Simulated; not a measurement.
# ZrTiO4: a trial structure relaxed, part 3 of 3

Aim: relax a trial structure of ZrTiO4 and see where it ends.

unnamed code; DFT PBE, scalar-relativistic, plane waves, PAW.

**5. Changing settings: pseudopotentials.kind paw, pseudopotentials.source jth, dr2_threshold 1.0e-06, ecutwfc left out**

input.yaml

```yaml
crystal:
  lattice:
    - [3.5150655819, 0.0, 0.0]
    - [0.0, 3.5150655819, 0.0]
    - [0.0, 0.0, 5.2783693492]
  atoms:
    - { symbol: Zr, position: [0.0, 0.0, 0.0] }
    - { symbol: Ti, position: [0.5, 0.5, 0.5] }
    - { symbol: O, position: [0.0, 0.5, 0.1877575576] }
    - { symbol: O, position: [0.0, 0.5, 0.6643786748] }
    - { symbol: O, position: [0.5, 0.0, 0.3356213252] }
    - { symbol: O, position: [0.5, 0.0, 0.8122424424] }
kpoints:
  mp_grid: { grid: [8, 8, 6] }
hamiltonian:
  xc: pbe
  pseudopotentials: { kind: paw, source: jth }
scf:
  occupations: { method: gaussian, width: 0.02 }
  convergence: { dr2_threshold: 1.0e-06 }
output:
  forces: true
  eigenvalues: true
  stress: true
relax:
  adjacent_minimum: "off"
  f_tol: 0.01
  max_steps: 80
  cell: { stress_tol: 0.05 }
```

Launch:

```
$ dft run input.yaml --threads 1 --pin off --max-ram 2560MiB --backend cpu --events-out ev --progress --plain --runs-dir out
```

Log:

```text
Warning: <dir> the checks of this Zr dataset prove no rule for summing its radial tables, as where they were carried onto another mesh than they were made on, and Gregory's rule is taken, under which a leading mesh point left out moves its sums only by what lay on the interval it spanned. That does not make them correct, and they differ from Quantum ESPRESSO's on this file; a re-export a fraction of a mesh step off can move them. hamiltonian.pseudopotentials.radial_quadrature: simpson_from_first_knot sums it by `pw.x`'s rule; on a PAW file no value gives `pw.x`'s numbers. What more to know: hamiltonian.pseudopotentials.radial_quadrature, in the input reference
Warning: <dir> the checks of this Ti dataset prove no rule for summing its radial tables, as where they were carried onto another mesh than they were made on, and Gregory's rule is taken, under which a leading mesh point left out moves its sums only by what lay on the interval it spanned. That does not make them correct, and they differ from Quantum ESPRESSO's on this file; a re-export a fraction of a mesh step off can move them. hamiltonian.pseudopotentials.radial_quadrature: simpson_from_first_knot sums it by `pw.x`'s rule; on a PAW file no value gives `pw.x`'s numbers. What more to know: hamiltonian.pseudopotentials.radial_quadrature, in the input reference
Warning: <dir> the checks of this O dataset prove no rule for summing its radial tables, as where they were carried onto another mesh than they were made on, and Gregory's rule is taken, under which a leading mesh point left out moves its sums only by what lay on the interval it spanned. That does not make them correct, and they differ from Quantum ESPRESSO's on this file; a re-export a fraction of a mesh step off can move them. hamiltonian.pseudopotentials.radial_quadrature: simpson_from_first_knot sums it by `pw.x`'s rule; on a PAW file no value gives `pw.x`'s numbers. What more to know: hamiltonian.pseudopotentials.radial_quadrature, in the input reference
Warning: scf.convergence.dr2_threshold = 1e-6 eV is looser than this run's default, which is 1e-7 eV or tighter. The error in the forces grows as the threshold's square root, so leave the key out unless less accurate forces are enough
Warning: relax.cell: scf.convergence.dr2_threshold = 1e-6 eV is looser than the 6e-10 eV advised for a relaxation that steers and ends on the stress (1e-10 eV for each atom of the cell: 6). What an SCF threshold leaves in a stress goes as its square root, and in the free energy as the threshold itself, and one threshold admits the most on a small cell: of the crystals measured, under no hybrid functional and no lock of the moments, on runs that ended without the residual-converged pass, on stresses that held no estimate of that error, the worst erred by over 100 MPa in a component at 1e-7 eV an atom and by under 5 at 1e-10. Set scf.convergence.dr2_threshold to 6e-10 eV or tighter. The threshold is an SCF's pass mark: one that does not reach it within its budget of iterations ends unconverged, or closes short of it on a stop that the run arms, and scf.convergence.dr2_threshold's page says what that costs each kind of run
Warning: RAYON_NUM_THREADS=1 ignored (pool sized by the plan → 1); use --threads N
Engine: dft, x86_64-unknown-linux-gnu
Pseudopotentials: kind: paw
Pseudopotential: Zr, paw, valence charge 12, recommended cutoff 990 eV (normal), Zr.paw
Pseudopotential: Ti, paw, valence charge 12, recommended cutoff 1230 eV (normal), Ti.paw
Pseudopotential: O, paw, valence charge 6, recommended cutoff 1380 eV (normal), O.paw
Functional definition: PBE
  parameter kappa = 0.804
  parameter beta = 0.06672455060314922
  exchange = pbe_x(kappa = kappa, mu = beta*pi^2/3)
  correlation = pbe_c(beta = beta)
Crystal: 6 atoms, lattice volume = 65.218 Å³
Basis set: ecut = 1380 eV, 7595 PW (Γ), exchange–correlation on 90×90×128 points (8 copies of the dense FFT grid, shifted against one another)
Bands: 30, of which v1, the nominal top of the filled ones, is band 24 counted from 1 (23 counted from 0)
Symmetry: 8 space group operations
Space group: P-4m2 (ITA 115), of the structure as read, at distance tolerance 4.0e-5 Å
k-points: 60 of 384 (time reversal used)
Non-local potential: Zr, projectors of the file, l = 0: 2, l = 1: 2, l = 2: 2
Non-local potential: Ti, projectors of the file, l = 0: 2, l = 1: 2, l = 2: 2
Non-local potential: O, projectors of the file, l = 0: 2, l = 1: 2
PAW form: soft (Blöchl's): semilocal exchange-correlation on the pseudo side does not see the compensation charge
PAW one-centre angular grid: Zr, 590 points (default); XC on 64 Gauss nodes
PAW one-centre angular grid: Ti, 590 points (default); XC on 64 Gauss nodes
PAW one-centre angular grid: O, 110 points (default); XC on 64 Gauss nodes
Initial density: superposition of atomic densities (chi_scale 0.1, normalization cell, long waves kept (reshape's long-wave potential 0.03 eV rms))
Initial wavefunctions: pseudopotential atomic-orbital guess
Functional: x = pbe(κ = 0.804, μ = 0.2195149727645171), c = pbe(β = 0.06672455060314922)
SCF iter   1: F=—  HF=-8959.856907 eV  |F-HF|=—  |Δ(HF+E_count)|=         —  Δρ=1.15e-1  dr2=1.09e1  ethr=3.10e-3  ⟨swp⟩=6.0  Hψ=9984  notcnv=0
preconditioner: auto → Resta (q_TF=auto, 2.592 Å⁻¹)  ε∞=4.0  [insulator: Δε(μ)=4.995 eV  Ē_g=17.677 eV  σ=0.020 eV  W_gap=1.00  n_scr=20 (ndim 8)  ℏωp=30.5 eV  f_vac=0.000  D(μ)=0.00/eV (n_scr^D=0)  ε∞_Penn≈4.0]
SCF iter   2: F=—  HF=-8957.949666 eV  |F-HF|=—  |Δ(HF+E_count)|=    1.91e0  Δρ=7.43e-2  dr2=2.20e0  ethr=3.10e-3  ⟨swp⟩=4.1  Hψ=4480  notcnv=0  defer=111
SCF iter   3: F=—  HF=-8957.650950 eV  |F-HF|=—  |Δ(HF+E_count)|=   2.99e-1  Δρ=2.75e-2  dr2=3.61e-1  ethr=3.10e-3  ⟨swp⟩=3.2  Hψ=3001  notcnv=0  defer=115
SCF iter   4: F=—  HF=-8957.692074 eV  |F-HF|=—  |Δ(HF+E_count)|=   4.11e-2  Δρ=1.60e-2  dr2=2.22e-1  ethr=7.51e-4  ⟨swp⟩=3.9  Hψ=3952  notcnv=0  defer=113
SCF iter   5: F=—  HF=-8957.671887 eV  |F-HF|=—  |Δ(HF+E_count)|=   2.02e-2  Δρ=9.93e-3  dr2=9.62e-2  ethr=4.62e-4  ⟨swp⟩=2.3  Hψ=1990  notcnv=0  defer=113
SCF iter   6: F=—  HF=-8957.660245 eV  |F-HF|=—  |Δ(HF+E_count)|=   1.16e-2  Δρ=3.78e-3  dr2=1.36e-2  ethr=2.00e-4  ⟨swp⟩=3.5  Hψ=3431  notcnv=0  defer=115
SCF iter   7: F=—  HF=-8957.658197 eV  |F-HF|=—  |Δ(HF+E_count)|=   2.05e-3  Δρ=1.13e-3  dr2=1.28e-3  ethr=2.84e-5  ⟨swp⟩=2.7  Hψ=2628  notcnv=0  defer=116
SCF iter   8: F=—  HF=-8957.658095 eV  |F-HF|=—  |Δ(HF+E_count)|=   1.02e-4  Δρ=2.43e-4  dr2=5.30e-5  ethr=2.66e-6  ⟨swp⟩=2.2  Hψ=2503  notcnv=0  defer=116
SCF iter   9: F=—  HF=-8957.658133 eV  |F-HF|=—  |Δ(HF+E_count)|=   3.86e-5  Δρ=3.23e-5  dr2=7.61e-7  ethr=2.08e-9  ⟨swp⟩=11.5  Hψ=11517  notcnv=0
SCF iter  10: F=-8957.658133 eV  HF=-8957.658133 eV  |F-HF|=5.37e-9  |Δ(HF+E_count)|=   1.99e-7  Δρ=4.45e-6  dr2=1.42e-8  ethr=1.58e-9  ⟨swp⟩=4.0  Hψ=7226  notcnv=0
SCF 1 converged in 10 iterations: F = -8957.658133 eV  dr2 = 1.42e-8
relax step   1: F+E_penalty+E_count = -8957.65813346 eV  Δ(F+E_penalty+E_count) = +0.000e0 eV  max|allowed force component| = 2.120e-2 eV/Å  Δτ_max = 0.0000 Å  P = -0.273 GPa  Ω = 65.218 Å³  (10 SCF iters, accepted)
Crystal: 6 atoms, lattice volume = 65.131 Å³
Initial density: handed on by an earlier stage of this run
Initial wavefunctions: those handed on with the density
iter 1 solved again at ethr=2.86e-7 eV; its pass at ethr=3.10e-3 eV (dr2=1.37e-4 eV) is discarded
SCF iter   1: F=—  HF=-8957.658249 eV  |F-HF|=—  |Δ(HF+E_count)|=         —  Δρ=4.12e-4  dr2=1.26e-4  ethr=2.86e-7  ⟨swp⟩=2.0  Hψ=9568  notcnv=0
preconditioner: auto → Resta (q_TF=auto, 2.593 Å⁻¹)  ε∞=5.7  [insulator: Δε(μ)=2.408 eV  Ē_g=13.056 eV  σ=0.020 eV  W_gap=1.00  n_scr=20 (ndim 8)  ℏωp=28.4 eV  f_vac=0.015  D(μ)=0.00/eV (n_scr^D=0)  ε∞_Penn≈5.7]
SCF iter   2: F=—  HF=-8957.658265 eV  |F-HF|=—  |Δ(HF+E_count)|=   1.60e-5  Δρ=2.59e-4  dr2=3.79e-5  ethr=2.63e-7  ⟨swp⟩=2.1  Hψ=2775  notcnv=0
SCF iter   3: F=—  HF=-8957.658260 eV  |F-HF|=—  |Δ(HF+E_count)|=   5.83e-6  Δρ=9.46e-5  dr2=5.47e-6  ethr=7.89e-8  ⟨swp⟩=2.4  Hψ=2875  notcnv=0
SCF iter   4: F=—  HF=-8957.658259 eV  |F-HF|=—  |Δ(HF+E_count)|=   2.31e-7  Δρ=4.54e-5  dr2=1.16e-6  ethr=1.14e-8  ⟨swp⟩=2.0  Hψ=2436  notcnv=0
SCF iter   5: F=-8957.658259 eV  HF=-8957.658259 eV  |F-HF|=3.21e-8  |Δ(HF+E_count)|=   7.73e-8  Δρ=1.23e-5  dr2=1.02e-7  ethr=2.08e-9  ⟨swp⟩=5.7  Hψ=7740  notcnv=0
SCF 2 converged in 5 iterations: F = -8957.658259 eV  dr2 = 1.02e-7
relax step   2: F+E_penalty+E_count = -8957.65825928 eV  Δ(F+E_penalty+E_count) = -1.258e-4 eV  max|allowed force component| = 1.120e-2 eV/Å  Δτ_max = 0.0022 Å  P = +0.030 GPa  Ω = 65.131 Å³  energy of the carried Pulay correction = +2.354e-5 eV  (5 SCF iters, accepted)
Crystal: 6 atoms, lattice volume = 65.135 Å³
iter 1 solved again at ethr=8.29e-9 eV; its pass at ethr=3.10e-3 eV (dr2=3.98e-6 eV) is discarded
SCF iter   1: F=—  HF=-8957.658261 eV  |F-HF|=—  |Δ(HF+E_count)|=         —  Δρ=7.86e-5  dr2=3.18e-6  ethr=8.29e-9  ⟨swp⟩=3.0  Hψ=10547  notcnv=0
preconditioner: auto → Resta (q_TF=auto, 2.593 Å⁻¹)  ε∞=5.7  [insulator: Δε(μ)=2.396 eV  Ē_g=13.050 eV  σ=0.020 eV  W_gap=1.00  n_scr=20 (ndim 8)  ℏωp=28.4 eV  f_vac=0.016  D(μ)=0.00/eV (n_scr^D=0)  ε∞_Penn≈5.7]
SCF iter   2: F=-8957.658289 eV  HF=-8957.658290 eV  |F-HF|=4.55e-7  |Δ(HF+E_count)|=   2.86e-5  Δρ=4.41e-5  dr2=8.36e-7  ethr=2.08e-9  ⟨swp⟩=4.2  Hψ=8502  notcnv=0
SCF 3 converged in 2 iterations: F = -8957.658289 eV  dr2 = 8.36e-7
relax step   3: F+E_penalty+E_count = -8957.65828923 eV  Δ(F+E_penalty+E_count) = -2.995e-5 eV  max|allowed force component| = 3.593e-3 eV/Å  Δτ_max = 0.0005 Å  P = -0.004 GPa  Ω = 65.135 Å³  energy of the carried Pulay correction = +2.230e-5 eV  (2 SCF iters, accepted)
Initial wavefunctions: pseudopotential atomic-orbital guess (no wavefunctions were taken with the density)
iter 1 solved again at ethr=2.69e-8 eV; its pass at ethr=3.10e-3 eV (dr2=1.29e-5 eV) is discarded
SCF iter   1: F=—  HF=-8957.658238 eV  |F-HF|=—  |Δ(HF+E_count)|=         —  Δρ=4.37e-5  dr2=7.87e-7  ethr=2.69e-8  ⟨swp⟩=5.3  Hψ=16918  notcnv=0
preconditioner: auto → Resta (q_TF=auto, 2.593 Å⁻¹)  ε∞=5.7  [insulator: Δε(μ)=2.397 eV  Ē_g=13.051 eV  σ=0.020 eV  W_gap=1.00  n_scr=20 (ndim 8)  ℏωp=28.4 eV  f_vac=0.015  D(μ)=0.00/eV (n_scr^D=0)  ε∞_Penn≈5.7]
SCF iter   2: F=-8957.658267 eV  HF=-8957.658267 eV  |F-HF|=1.65e-7  |Δ(HF+E_count)|=   2.94e-5  Δρ=2.52e-5  dr2=3.29e-7  ethr=1.64e-9  ⟨swp⟩=7.3  Hψ=8527  notcnv=0
SCF 4 converged in 2 iterations: F = -8957.658267 eV  dr2 = 3.29e-7
relax step   4: F+E_penalty+E_count = -8957.65826730 eV  Δ(F+E_penalty+E_count) = +2.193e-5 eV  max|allowed force component| = 3.458e-3 eV/Å  Δτ_max = 0.0000 Å  P = -0.003 GPa  Ω = 65.135 Å³  stress off target by 9.01e-3 GPa  SCF on the basis re-selected at this cell (its energy is not comparable with the rows above)  (2 SCF iters)
basis re-selected at this cell: Δ(F+E_penalty+E_count) = +2.193e-5 eV, ΔP = +0.001 GPa vs the last step (what re-selecting the basis moved, of the pressure what is left beyond the Pulay correction that the steps carried, after the strain that the cell walked since its last selection, with what the two solves' SCF thresholds leave and, on support functions, any second-order correction that the steps lacked; it is no measure of the basis error at this ecutwfc). This SCF's stress stands 9.01e-3 GPa from its target on what of the cell is left free (relax.cell.stress_tol is 5.00e-2 GPa) and its largest allowed force component is 3.46e-3 eV/Å (relax.f_tol is 1.00e-2 eV/Å): within both
SCF converged after 2 iterations
Free energy (F): -8957.658267 eV
Harris-Foulkes:  -8957.658267 eV  (|F-HF|=1.65e-7)
Internal energy: -8957.658267 eV  (E = F + TS)
E sigma→0 (E₀):  -8957.658267 eV
Fermi energy:    11.310013 eV
--- Per-component energies (eV) ---
  E_band       = -259.659412
  E_kinetic    = 1369.614231
  E_local      = -3116.968228  (includes V_loc(G=0)·N_el)
  E_nonlocal   = 687.509787
  E_hartree    = 932.443063
  E_xc         = -597.760405
  E_vxc        = -729.959663  (∫ρ·V_xc dr)
  E_paw        = -4576.511059  (= ΣΔE_a)
  E_vpaw       = -334.741255  (= ΣTr[D̂ρ^β])
  E_aug_tail   = -0.000059  (compensation charges beyond the density's cutoff)
  E_ewald      = -3655.985596
  E_smearing   = -0.000000  (= −TS)
  E_closure    = 0.000000  (closes the sum)
  Σ components = -8957.658267   (vs F -8957.658267, Δ=0.00e0)
--- Forces (eV/Å), atoms counted from 1 ---
  atom   1  Zr    -0.00000000     0.00000000     0.00000000
  atom   2  Ti    -0.00000000     0.00000000     0.00000000
  atom   3  O      0.00000000     0.00000000     0.00345772
  atom   4  O     -0.00000000     0.00000000     0.00040175
  atom   5  O     -0.00000000     0.00000000    -0.00040175
  atom   6  O      0.00000000    -0.00000000    -0.00345772
  max |Σ_I F_I| component: 3.12e-16 eV/Å
--- Stress (GPa, compression-positive) ---
       -0.000529       0.000000       0.000000
        0.000000      -0.000529       0.000000
        0.000000       0.000000      -0.009005
  P = ⅓ Tr σ = -0.0034 GPa (-0.034 kbar)
--- Band table (eV; the first three rows and the last of 60) ---
  k-point 0: bands = ["-46.6308", "-37.1237", "-22.9163", "-22.7512", "-22.7512", "-15.4591", "-15.1478", "-15.1478", "-7.6080", "-6.2033", "-6.0008", "-5.4975", "5.4966", "5.5998", "5.8690", "5.8690", "7.5212", "7.5212", "8.4518", "8.4518", "8.6658", "9.8286", "10.0584", "10.0584", "12.5079", "13.4430", "15.0048", "15.0219", "15.2973", "15.2973"]
  k-point 1: bands = ["-46.6308", "-37.1237", "-22.9160", "-22.7512", "-22.7512", "-15.4633", "-15.1479", "-15.1479", "-7.5153", "-6.2158", "-6.0754", "-5.5315", "5.6187", "5.8860", "5.9144", "5.9144", "7.3006", "7.3006", "8.3840", "8.6524", "8.6524", "9.4664", "10.0702", "10.0702", "12.5159", "13.4561", "14.9895", "15.1205", "15.2803", "15.2803"]
  k-point 2: bands = ["-46.6308", "-37.1237", "-22.9156", "-22.7512", "-22.7512", "-15.4717", "-15.1480", "-15.1480", "-7.2569", "-6.4930", "-6.0037", "-5.6406", "6.0343", "6.0343", "6.0773", "6.5666", "6.9460", "6.9460", "7.6903", "8.5941", "8.9391", "8.9391", "10.0936", "10.0936", "12.5320", "13.4929", "14.9588", "15.2464", "15.2464", "15.3090"]
  k-point 59: bands = ["-46.6203", "-37.0762", "-22.8827", "-22.8624", "-22.8624", "-15.7114", "-15.7114", "-15.2109", "-6.1903", "-6.1903", "-5.4808", "-5.4808", "5.3913", "5.9241", "5.9425", "6.5414", "7.7914", "7.7914", "7.9316", "8.4606", "8.6917", "8.6917", "9.6857", "10.0013", "12.9444", "13.5538", "13.5538", "14.1414", "15.1735", "15.5320"]
--- Relaxed structure (3 steps of the walk, 3 accepted, 1 SCFs on fresh bases) ---
  F+E_penalty+E_count = -8957.65826730 eV   max|allowed force component| = 3.458e-3 eV/Å   (the final SCF, on the basis selected at the relaxed cell)
  cell:  # Å, volume = 65.1354 Å³
    - [3.512838706624937, -2.4225742754721623e-36, -1.8556311812400213e-19]
    - [-4.446860915824325e-35, 3.512838706624937, 2.943222441793976e-34]
    - [-2.786493316344582e-19, 4.419665796461623e-34, 5.27837684253051]
  atoms:
    - { symbol: Zr, position: [1.5866481010595366e-34, 3.6527150527989333e-35, 5.1351189200592436e-21] }
    - { symbol: Ti, position: [0.5, 0.5, 0.5] }
    - { symbol: O, position: [1.590537900876126e-22, 0.5, 0.18775374143240167] }
    - { symbol: O, position: [-1.3511809433330876e-20, 0.5, 0.6647028627953073] }
    - { symbol: O, position: [0.5, -1.5524038974395469e-34, 0.33529713720469284] }
    - { symbol: O, position: [0.5, 1.187132392159654e-34, 0.8122462585675982] }
```

Run time: 3.6 min. Hardware: 1 thread of Intel Xeon Platinum 8259CL at 2.50GHz (Skylake/Cascade Lake), shared host; peak memory 0.88 GiB.

| run | ending | energy change | pressure (GPa) | gap (eV) | force (eV/Å) | cycles | time |
| --- | --- | --- | --- | --- | --- | --- | --- |
| step 4 | converged | - | 0.0 | 2.40 | 0.01 | - | 58 s |
| variant | converged | not comparable | 0.0 | 2.40 | 0.00 | - | 3.6 min |

A change of potentials puts the total energy on another scale.

**6. Summary of results**

This closing draws on all 3 parts. Changes of volume or cell count from the first structure of part 1.

| quantity | value |
| --- | --- |
| symmetry at the end (tolerance 0.02 Å) | space group P-4m2 (No. 115) |
| conventional cell | a = 3.513 Å, b = 3.513 Å, c = 5.282 Å, α = 90.00°, β = 90.00°, γ = 90.00° |
| volume | 10.86 Å³/atom |
| energy over the elements (uncorrected; H, N, O, F and Cl as molecules) | -3.09 eV/atom |
| gap on the mesh | 2.40 eV |

In words: The space group P-4m2 (No. 115) is kept, and the volume per atom shrinks by 3.3 % from the first guess. A negative formation energy is needed for stability but isn't enough; other structures and compounds were not set against it here. No finished test with a distortion of lower symmetry is shown, so the end may be a saddle point. Other magnetic orders were not searched.
